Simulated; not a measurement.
# CoCuSe2 (NaFeO2 type): one cell under locks on the spin (series 3), part 3 of 4

Task: run CoCuSe2 (NaFeO2 type) at one cell with the spin set up in several ways. Cell and atoms stay fixed. This structure was made by substitution into a known type, so it needn't be the compound's stable form.

DFT LDA without U, plane waves, PAW. Earlier steps stand in the parts before.

**5. Site moments held (series factor 1.05; the input gives the size)**

input.yaml reads:

```yaml
crystal:
  lattice:
    - [1.86482414, 1.07665672, 6.77002324]
    - [-1.86482414, 1.07665672, 6.77002324]
    - [0.0, -2.15331344, 6.77002324]
  atoms:
    - { symbol: Cu, position: [0.5, 0.5, 0.5], spin: 1.05 }
    - { symbol: Co, position: [0.0, 0.0, 0.0], spin: 3.15 }
    - { symbol: Se, position: [0.2667, 0.2667, 0.2667] }
    - { symbol: Se, position: [0.7333, 0.7333, 0.7333] }
basis:
  ecutwfc: 420
  ecutrho_ratio: 4
kpoints:
  mp_grid: { grid: [6, 6, 6] }
hamiltonian:
  xc: lda
scf:
  occupations: { method: gaussian, width: 0.05 }
  lower_state_search: "off"
  max_iter: 150
output:
  forces: true
  stress: true
  eigenvalues: true
  populations: true
  hubbard: { sites: [{ site: 0, l: d }, { site: 1, l: d }] }
magnetization:
  spin_polarized: true
  spin_locking: { lock_spins: true }
```

The lock stays on to the end, so the result is a constrained state unless its moments die out.

Command:

```console
$ dft run input.yaml --threads 2 --pin off --max-ram 3072MiB --backend cpu --events-out ev --progress --plain --runs-dir out
```

What it wrote:

```text
Warning: output.stress: scf.convergence.dr2_threshold = 1e-7 eV (the SCF's general default) is looser than the 4e-10 eV advised for a printed stress (1e-10 eV for each atom of the cell: 4). What an SCF threshold leaves in a stress goes as its square root, and in the free energy as the threshold itself, and one threshold admits the most on a small cell: of the crystals measured, under no hybrid functional and no lock of the moments, on runs that ended without the residual-converged pass, on stresses that held no estimate of that error, the worst erred by over 100 MPa in a component at 1e-7 eV an atom and by under 5 at 1e-10. Set scf.convergence.dr2_threshold to 4e-10 eV or tighter. The threshold is an SCF's pass mark: one that does not reach it within its budget of iterations ends unconverged, or closes short of it on a stop that the run arms, and scf.convergence.dr2_threshold's page says what that costs each kind of run
Warning: output.stress: the lock of the moments that magnetization.spin_locking holds to the close lets an SCF meet its threshold on dr2 anywhere within the lock's freeze window, and the stress can move with the moments there: no threshold on dr2 bounds that. The window is the square root of the freeze energy over magnetization.spin_locking.lambda. Set magnetization.spin_locking.freeze_energy_tol to 1e-7 of magnetization.spin_locking.lambda or tighter (1e-7 eV at magnetization.spin_locking.lambda's default), and hold the SCF's own gates tight with it: the threshold on dr2 and, on a non-collinear run, whose gate on the magnetisation can be let go, scf.convergence.magnetization_residual_energy_tol, under 2e-7 eV over the cell's volume in cubic angstroms (a run under these bars is not thereby shown to hold its stress)
Warning: RAYON_NUM_THREADS=2 ignored (pool sized by the plan → 2); use --threads N
basis.fft_grid_basis auto: the FFT boxes are laid along the combinations [[1, 0, -1], [0, 1, -1], [0, 0, 1]] of the cell's own vectors, 3.730, 3.730 and 7.104 Å long. The dense box has 25×25×48 points. Along the cell's own vectors, as sized, it would have 48×48×48, 3.69 times as many. Of the 12 symmetry operations that the crystal satisfies within crystal.symmetry.tolerance (time reversal apart; of a slab, those that keep its plane) the dense box along the cell's own vectors carries 12, and the one as laid loses 8 of those. basis.fft_grid_basis: typed keeps the cell's own vectors: state it where this run's energies or levels are differenced outside the engine with another run's, or held beside a run that keeps those vectors.
Engine: dft, aarch64-unknown-linux-gnu
Pseudopotentials: kind: paw
Pseudopotential: Cu, paw, valence charge 19, recommended cutoff 420 eV (normal), Cu.paw
Pseudopotential: Co, paw, valence charge 17, recommended cutoff 420 eV (normal), Co.paw
Pseudopotential: Se, paw, valence charge 16, recommended cutoff 420 eV (normal), Se.paw
Functional definition: SPW92
  exchange = slater_x
  correlation = pw_c
Crystal: 4 atoms, lattice volume = 81.556 Å³
Basis set: ecut = 420 eV, 1595 PW (Γ), FFT grids on a1−a3, a2−a3, a3
Bands: 44, of which v1, the nominal top of the filled ones, is band 34 counted from 1 (33 counted from 0)
Symmetry: 12 space group operations
Space group: R-3m (ITA 166), of the structure as read, at distance tolerance 4.3e-5 Å
Magnetic group: BNS 166.97 (UNI 1327), of the structure as read, at distance tolerance 4.3e-5 Å
k-points: 32 of 216
Non-local potential: Cu, projectors of the file, l = 0: 3, l = 1: 2, l = 2: 3, l = 3: 1
Non-local potential: Co, projectors of the file, l = 0: 3, l = 1: 2, l = 2: 3, l = 3: 1
Non-local potential: Se, projectors of the file, l = 0: 2, l = 1: 2, l = 2: 3, l = 3: 1
PAW form: soft (Blöchl's): semilocal exchange-correlation on the pseudo side does not see the compensation charge
PAW frozen core: Cu, regenerated for the run's functional, and the local potential with it (the file was generated under x = pbe(κ = 0.804, μ = 0.2195149727645171), c = pbe(β = 0.06672455060314922))
PAW frozen core: Co, regenerated for the run's functional, and the local potential with it (the file was generated under x = pbe(κ = 0.804, μ = 0.2195149727645171), c = pbe(β = 0.06672455060314922))
PAW frozen core: Se, regenerated for the run's functional, and the local potential with it (the file was generated under x = pbe(κ = 0.804, μ = 0.2195149727645171), c = pbe(β = 0.06672455060314922))
PAW one-centre angular grid: Cu, 590 points (default); XC on 64 Gauss nodes
PAW one-centre angular grid: Co, 590 points (default); XC on 64 Gauss nodes
PAW one-centre angular grid: Se, 590 points (default); XC on 64 Gauss nodes
Initial density: superposition of atomic densities (chi_scale 0.1, normalization cell)
Starting moments: Σ|m| = 4.2 μB on 2 of 4 sites
Initial wavefunctions: pseudopotential atomic-orbital guess
Functional: x = slater, c = lda
SCF iter   1: F=-22181.966867 eV  HF=-22387.770033 eV  |F-HF|=2.06e2  |Δ(HF+E_count)|=         —  Δρ=4.12e-1 (↑7.28e-2 ↓4.12e-1)  dr2=2.18e2  dr2_m=2.42e1  M=4.001 μB ∫|m|=4.071 μB  β_m=0.30  ethr=3.10e-3  ⟨swp⟩=6.5  Hψ=10431  notcnv=0  defer=4
preconditioner: auto → Kerker (q_TF=auto, 2.647 Å⁻¹)  [metal: Δε(μ)=0.036 eV  Ē_g=9.250 eV  σ=0.050 eV  W_gap=0.38  n_scr=28 (ndim 8)  ℏωp=23.3 eV  f_vac=0.030  D(μ)=4.20/eV (n_scr^D=36)]
spin=Collinear: Kerker preconditioning applied to the charge; magnetization (m = ρ↑ − ρ↓) channel mixes plain (no charge-response kernel on spin).
SCF iter   2: F=-22298.248696 eV  HF=-22403.189709 eV  |F-HF|=1.05e2  |Δ(HF+E_count)|=    1.54e1  Δρ=3.36e-1 (↑7.02e-2 ↓3.36e-1)  dr2=9.75e1  dr2_m=1.49e1  M=4.264 μB ∫|m|=5.009 μB  β_m=0.24  ethr=3.10e-3  ⟨swp⟩=3.9  Hψ=7783  notcnv=0  defer=189
SCF iter   3: F=-22361.346200 eV  HF=-22386.413362 eV  |F-HF|=2.51e1  |Δ(HF+E_count)|=    1.68e1  Δρ=2.00e-1 (↑2.42e-2 ↓2.00e-1)  dr2=2.49e1  dr2_m=7.70e0  M=4.079 μB ∫|m|=4.341 μB  β_m=0.61  ethr=3.10e-3  ⟨swp⟩=3.0  Hψ=6993  notcnv=0  defer=271
SCF iter   4: F=-22379.552457 eV  HF=-22382.592435 eV  |F-HF|=3.04e0  |Δ(HF+E_count)|=    3.82e0  Δρ=9.24e-2 (↑3.28e-2 ↓9.24e-2)  dr2=3.81e0  dr2_m=2.78e0  M=2.283 μB ∫|m|=2.339 μB  β_m=0.80  ethr=3.10e-3  ⟨swp⟩=2.6  Hψ=5973  notcnv=0  defer=279
SCF iter   5: F=-22368.968139 eV  HF=-22384.458154 eV  |F-HF|=1.55e1  |Δ(HF+E_count)|=    1.87e0  Δρ=1.55e-1 (↑2.16e-2 ↓1.55e-1)  dr2=1.75e1  dr2_m=5.03e0  M=4.461 μB ∫|m|=4.498 μB  β_m=0.59  ethr=3.10e-3  ⟨swp⟩=2.5  Hψ=4533  notcnv=0  defer=261  recentre
SCF iter   6: F=-22381.235256 eV  HF=-22382.936493 eV  |F-HF|=1.70e0  |Δ(HF+E_count)|=    1.52e0  Δρ=4.30e-2 (↑1.26e-2 ↓4.30e-2)  dr2=1.58e0  dr2_m=2.81e-1  M=3.228 μB ∫|m|=3.293 μB  β_m=0.50  ethr=3.10e-3  ⟨swp⟩=2.1  Hψ=5456  notcnv=0  defer=285
SCF iter   7: F=-22382.180339 eV  HF=-22382.744146 eV  |F-HF|=5.64e-1  |Δ(HF+E_count)|=   1.92e-1  Δρ=2.87e-2 (↑3.02e-3 ↓2.87e-2)  dr2=6.40e-1  dr2_m=1.63e-1  M=3.344 μB ∫|m|=3.408 μB  β_m=0.75  ethr=2.33e-3  ⟨swp⟩=2.0  Hψ=4221  notcnv=0  defer=244
SCF iter   8: F=-22379.213653 eV  HF=-22382.744968 eV  |F-HF|=3.53e0  |Δ(HF+E_count)|=   8.22e-4  Δρ=6.41e-2 (↑2.13e-3 ↓6.41e-2)  dr2=3.87e0  dr2_m=7.58e-1  M=3.050 μB ∫|m|=3.132 μB  β_m=0.88  ethr=9.41e-4  ⟨swp⟩=1.9  Hψ=2890  notcnv=0  defer=244  recentre
SCF iter   9: F=-22381.620406 eV  HF=-22382.695701 eV  |F-HF|=1.08e0  |Δ(HF+E_count)|=   4.93e-2  Δρ=3.51e-2 (↑1.97e-3 ↓3.51e-2)  dr2=1.18e0  dr2_m=2.27e-1  M=3.073 μB ∫|m|=3.153 μB  β_m=0.94  ethr=9.41e-4  ⟨swp⟩=1.0  Hψ=3343  notcnv=0  defer=239
SCF iter  10: F=-22382.193945 eV  HF=-22382.694986 eV  |F-HF|=5.01e-1  |Δ(HF+E_count)|=   7.15e-4  Δρ=2.38e-2 (↑1.15e-3 ↓2.38e-2)  dr2=5.48e-1  dr2_m=1.04e-1  M=3.115 μB ∫|m|=3.195 μB  β_m=0.59  ethr=9.41e-4  ⟨swp⟩=1.0  Hψ=2575  notcnv=0  defer=239
[... 11 lines left out ...]
Constraint outer step 1 at iter 21: max|Δm| = 6.27e-1 μB  λ_eff = 1.000 eV/μB²  [c0 t1: gradient δμ = -1.254e0 eV/μB]
[... 20 lines left out ...]
Constraint outer step 2 at iter 40: max|Δm| = 3.41e-1 μB  λ_eff = 1.000 eV/μB²  [c0 t0: secant δμ = -1.520e0 eV/μB]
[... 15 lines left out ...]
Constraint outer step 3 at iter 54: max|Δm| = 5.61e-2 μB  λ_eff = 1.000 eV/μB²  [c0 t1: secant δμ = -2.775e-1 eV/μB]
[... 5 lines left out ...]
SCF iter  59: F=-22380.203486 eV  HF=-22380.287720 eV  |F-HF|=8.42e-2  |Δ(HF+E_count)|=   6.84e-2  Δρ=9.78e-3 (↑1.53e-3 ↓9.78e-3)  dr2=8.66e-2  dr2_m=1.45e-2  M=4.648 μB ∫|m|=4.712 μB  β_m=0.17  ethr=9.56e-4  ⟨swp⟩=1.5  Hψ=2668  notcnv=0  defer=235
SCF iter  60: F=-22380.266028 eV  HF=-22380.273780 eV  |F-HF|=7.75e-3  |Δ(HF+E_count)|=   1.39e-2  Δρ=3.14e-3 (↑1.03e-3 ↓3.14e-3)  dr2=8.79e-3  dr2_m=3.06e-3  M=4.648 μB ∫|m|=4.712 μB  β_m=0.22  ethr=1.27e-4  ⟨swp⟩=1.4  Hψ=2601  notcnv=0  defer=240
SCF iter  61: F=-22380.254144 eV  HF=-22380.254450 eV  |F-HF|=3.06e-4  |Δ(HF+E_count)|=   1.93e-2  Δρ=9.10e-4 (↑5.66e-4 ↓9.10e-4)  dr2=4.06e-4  dr2_m=2.06e-4  M=4.648 μB ∫|m|=4.711 μB  β_m=0.37  ethr=1.29e-5  ⟨swp⟩=1.0  Hψ=2579  notcnv=0  defer=240
SCF iter  62: F=-22380.236435 eV  HF=-22380.239615 eV  |F-HF|=3.18e-3  |Δ(HF+E_count)|=   1.48e-2  Δρ=2.07e-3 (↑2.68e-4 ↓2.07e-3)  dr2=3.59e-3  dr2_m=6.81e-4  M=4.648 μB ∫|m|=4.710 μB  β_m=0.37  ethr=5.98e-7  ⟨swp⟩=2.0  Hψ=2976  notcnv=0  defer=240
SCF iter  63: F=-22380.236059 eV  HF=-22380.236209 eV  |F-HF|=1.49e-4  |Δ(HF+E_count)|=   3.41e-3  Δρ=3.67e-4 (↑1.07e-4 ↓3.67e-4)  dr2=1.62e-4  dr2_m=3.36e-5  M=4.648 μB ∫|m|=4.710 μB  β_m=0.68  ethr=5.98e-7  ⟨swp⟩=1.9  Hψ=2831  notcnv=0  defer=240
SCF iter  64: F=-22380.235268 eV  HF=-22380.236281 eV  |F-HF|=1.01e-3  |Δ(HF+E_count)|=   7.24e-5  Δρ=1.03e-3 (↑5.26e-5 ↓1.03e-3)  dr2=1.07e-3  dr2_m=1.99e-4  M=4.648 μB ∫|m|=4.710 μB  β_m=0.84  ethr=2.38e-7  ⟨swp⟩=1.0  Hψ=2574  notcnv=0  defer=240  recentre
SCF iter  65: F=-22380.235651 eV  HF=-22380.235897 eV  |F-HF|=2.46e-4  |Δ(HF+E_count)|=   3.84e-4  Δρ=5.08e-4 (↑1.37e-5 ↓5.08e-4)  dr2=2.62e-4  dr2_m=4.98e-5  M=4.648 μB ∫|m|=4.710 μB  β_m=0.49  ethr=2.38e-7  ⟨swp⟩=1.0  Hψ=2586  notcnv=0  defer=240
SCF iter  66: F=-22380.235880 eV  HF=-22380.235881 eV  |F-HF|=1.42e-6  |Δ(HF+E_count)|=   1.61e-5  Δρ=3.15e-5 (↑3.74e-6 ↓3.15e-5)  dr2=1.48e-6  dr2_m=1.73e-7  M=4.648 μB ∫|m|=4.710 μB  β_m=0.57  ethr=2.38e-7  ⟨swp⟩=1.0  Hψ=2575  notcnv=0  defer=240
SCF iter  67: F=-22380.236079 eV  HF=-22380.236080 eV  |F-HF|=7.20e-7  |Δ(HF+E_count)|=   1.99e-4  Δρ=2.84e-5 (↑3.41e-6 ↓2.84e-5)  dr2=7.82e-7  dr2_m=1.31e-7  M=4.648 μB ∫|m|=4.710 μB  β_m=0.55  ethr=2.17e-9  ⟨swp⟩=1.0  Hψ=2566  notcnv=0  defer=240
SCF iter  68: F=-22380.236029 eV  HF=-22380.236029 eV  |F-HF|=4.63e-8  |Δ(HF+E_count)|=   5.09e-5  Δρ=7.24e-6 (↑1.78e-6 ↓7.24e-6)  dr2=5.10e-8  dr2_m=6.86e-9  M=4.648 μB ∫|m|=4.710 μB  ethr=1.47e-10  ⟨swp⟩=8.8  Hψ=11014  notcnv=0
SCF 1 converged in 68 iterations: F = -22380.236029 eV  dr2 = 5.10e-8
this state was not tested for a lower state beside it, because a magnetisation constraint still acts at the end of the SCF (magnetization_constraint; see scf.lower_state_search)
SCF converged after 68 iterations
Magnetization: 4.6479 μB (36.3240 up, 31.6760 down)
Absolute magnetization: 4.6993 μB (∫|ρ↑−ρ↓|, with the PAW one-centre terms)
Spin contamination: 0.1871 ħ² per cell (⟨S²⟩ above its minimum at these occupations)
Per-site moments (μB) at R_I (Å): [(1.043463609526836, 1.221201950758157), (3.1414032104255214, 1.049101485584857), (0.08289351354506436, 1.0491014855848575), (0.08289351354506408, 1.049101485584857)]
--- Magnetisation constraints (ε_frz = 1.0e-4 eV) ---
  site  kind      target   achieved (μB)  |Δ|max (μB)  g (eV/μB)  λ_eff  esc  ok   flags
  0     per_site  +1.0500  +1.0435        6.54e-3      -2.78e0    1.000  0    yes
  1     per_site  +3.1500  +3.1414        8.60e-3      -2.85e0    1.000  0    yes
Free energy (F): -22380.236029 eV
Harris-Foulkes:  -22380.236029 eV  (|F-HF|=4.63e-8)
Internal energy: -22380.226523 eV  (E = F + TS)
E sigma→0 (E₀):  -22380.231276 eV
Entropy (-TS):   -0.009507 eV (-2.377 meV/atom)
Fermi energy:    9.565246 eV
--- Per-component energies (eV) ---
  E_band       = -1683.572803
  E_kinetic    = 974.686816
  E_local      = -13368.965442  (includes V_loc(G=0)·N_el)
  E_nonlocal   = -325.881170
  E_hartree    = 6030.221573
  E_xc         = -446.795845
  E_vxc        = -507.867432  (∫ρ·V_xc dr)
  E_paw        = -6694.911751  (= ΣΔE_a)
  E_vpaw       = -504.124442  (= ΣTr[D̂ρ^β])
  E_aug_tail   = -0.000964  (compensation charges beyond the density's cutoff)
  E_constr_dc  = -11.851592  (∫m·b dr)
  E_ewald      = -8553.882519
  E_core_change = 5.302635  (= ΣΔE_core)
  E_smearing   = -0.009507  (= −TS)
  E_closure    = 0.000145  (closes the sum)
  E_penalty    = 0.042387  (constraint; not in F)
  Σ components = -22380.236029   (vs F -22380.236029, Δ=0.00e0)
--- Forces (eV/Å), atoms counted from 1 ---
  atom   1  Cu     0.00000000     0.00000000    -0.00000000
  atom   2  Co     0.00000000     0.00000000    -0.00000000
  atom   3  Se    -0.00000000     0.00000000    -1.22753158
  atom   4  Se     0.00000000    -0.00000000     1.22753158
  max |Σ_I F_I| component: 2.47e-31 eV/Å
--- Stress (GPa, compression-positive) ---
       -8.032397       0.000000      -0.000000
       -0.000000      -8.032397       0.000000
       -0.000000       0.000000     -10.846087
  P = ⅓ Tr σ = -8.9703 GPa (-89.703 kbar)
--- Band table (eV; the first three rows and the last of 64) ---
  k-point 0 ↑: bands = ["-106.4050", "-92.5244", "-64.2349", "-64.2349", "-64.1317", "-56.1267", "-56.1267", "-56.0602", "-38.2145", "-38.2144", "-38.2103", "-38.2103", "-38.2093", "-38.2093", "-38.1846", "-38.1846", "-38.1843", "-38.1843", "-4.9797", "-3.4357", "0.6971", "0.6971", "0.8881", "1.1930", "1.1930", "2.7550", "2.7550", "2.8068", "3.0387", "3.0387", "3.2686", "7.9469", "8.7029", "8.7194", "8.7194", "9.2158", "9.2158", "12.8673", "14.4353", "14.4353", "14.5609", "17.1092", "18.0063", "18.0063"]
  k-point 1 ↑: bands = ["-106.4050", "-92.5243", "-64.2350", "-64.2349", "-64.1317", "-56.1270", "-56.1268", "-56.0601", "-38.2144", "-38.2143", "-38.2103", "-38.2103", "-38.2094", "-38.2093", "-38.1845", "-38.1844", "-38.1844", "-38.1841", "-4.7146", "-3.3862", "0.7376", "0.7751", "0.9852", "1.1759", "1.1940", "2.7191", "2.7692", "2.9438", "3.0206", "3.0460", "3.4718", "6.5034", "7.2263", "8.0994", "8.3362", "9.1445", "10.3112", "12.8926", "14.3371", "15.1133", "15.1624", "16.2111", "16.8609", "17.0959"]
  k-point 2 ↑: bands = ["-106.4050", "-92.5243", "-64.2351", "-64.2350", "-64.1317", "-56.1276", "-56.1269", "-56.0601", "-38.2142", "-38.2142", "-38.2104", "-38.2103", "-38.2096", "-38.2093", "-38.1845", "-38.1843", "-38.1840", "-38.1838", "-4.0539", "-3.3114", "0.7980", "0.9209", "1.1444", "1.1940", "1.2273", "2.6621", "2.7842", "2.9585", "3.0356", "3.0741", "4.0989", "4.8518", "5.3636", "7.2581", "8.0320", "8.8351", "10.2972", "11.6280", "13.3304", "14.9682", "15.6769", "16.3970", "16.9706", "17.1409"]
  k-point 31 ↓: bands = ["-100.0095", "-83.3129", "-57.8426", "-57.8426", "-57.7740", "-47.0164", "-47.0164", "-46.9722", "-38.1989", "-38.1988", "-38.1915", "-38.1915", "-38.1904", "-38.1904", "-38.1613", "-38.1613", "-38.1611", "-38.1611", "-4.3976", "-3.3199", "5.1168", "6.2691", "7.0271", "7.0271", "8.5053", "8.5053", "9.0541", "9.1183", "9.1183", "9.2527", "9.2527", "9.6990", "9.8500", "9.8500", "11.5596", "11.5596", "13.5573", "14.2106", "14.4563", "17.1387", "17.1387", "18.7978", "18.7978", "19.7894"]
--- Löwdin populations: 4 sites ---
  site symbol       q [e]    m [muB]
     0     Cu     18.3597     0.9677
     1     Co     15.8495     2.9739
     2     Se     16.6873     0.2728
     3     Se     16.6873     0.2728
  spilling = 0.006120 (of n_electrons = 68.000000)
--- Occupation matrices: 2 shells (Löwdin-built; ε = 2.00e-2, provisional) ---
  Cu0 d_3D: site group D3d (-3m)
  Cu0 d_3D up     Tr n = 4.9848  λ = 0.997 0.997 0.997 0.997 0.997  [5× z2 0.20 Eg(0.80)]
  Cu0 d_3D dn     Tr n = 4.4692  λ = 0.775 0.775 0.969 0.976 0.976  [2× xz 0.29 Eg(1.00) | 3× z2 0.33 Eg(0.67)]
  Co1 d_3D: site group D3d (-3m)
  Co1 d_3D up     Tr n = 4.9851  λ = 0.995 0.995 0.998 0.999 0.999  [5× z2 0.20 (T2g 0.60) Eg(0.80)]
  Co1 d_3D dn     Tr n = 2.1503  λ = 0.377 0.377 0.439 0.479 0.479  [2× x2-y2 0.29 (Eg 0.94) Eg(1.00) | z2 1.00 (T2g 1.00) A1g(1.00) | 2× xz 0.29 (T2g 0.94) Eg(1.00)]
  Tr n, λ and their labels are of the run-group-symmetrised matrices; stabiliser: 12 of 24 elements of G0×{1,Θ} (closed), max defect 3.3e-15 at τ = 4.2e-3
```

Run time: 60 s. Hardware: 2 threads of Arm Neoverse N1, shared host; peak memory 0.47 GiB.

End state: no gap, pressure -9.0 GPa, moments in spheres Cu 1.04; Co 3.14; Se 0.08 μB, largest force component 1.23 eV/Å, 12 symmetry operations imposed.

The shells' filling, with natural orbitals sorted by occupation:

```
         shell  channel  electrons  over 0.8  0.2 to 0.8  under 0.2
Cu 3d (atom 1)       up       4.98         5           0          0
Cu 3d (atom 1)     down       4.47         3           2          0
Co 3d (atom 2)       up       4.99         5           0          0
Co 3d (atom 2)     down       2.15         0           5          0
```

(Continued in part 4 of 4.)
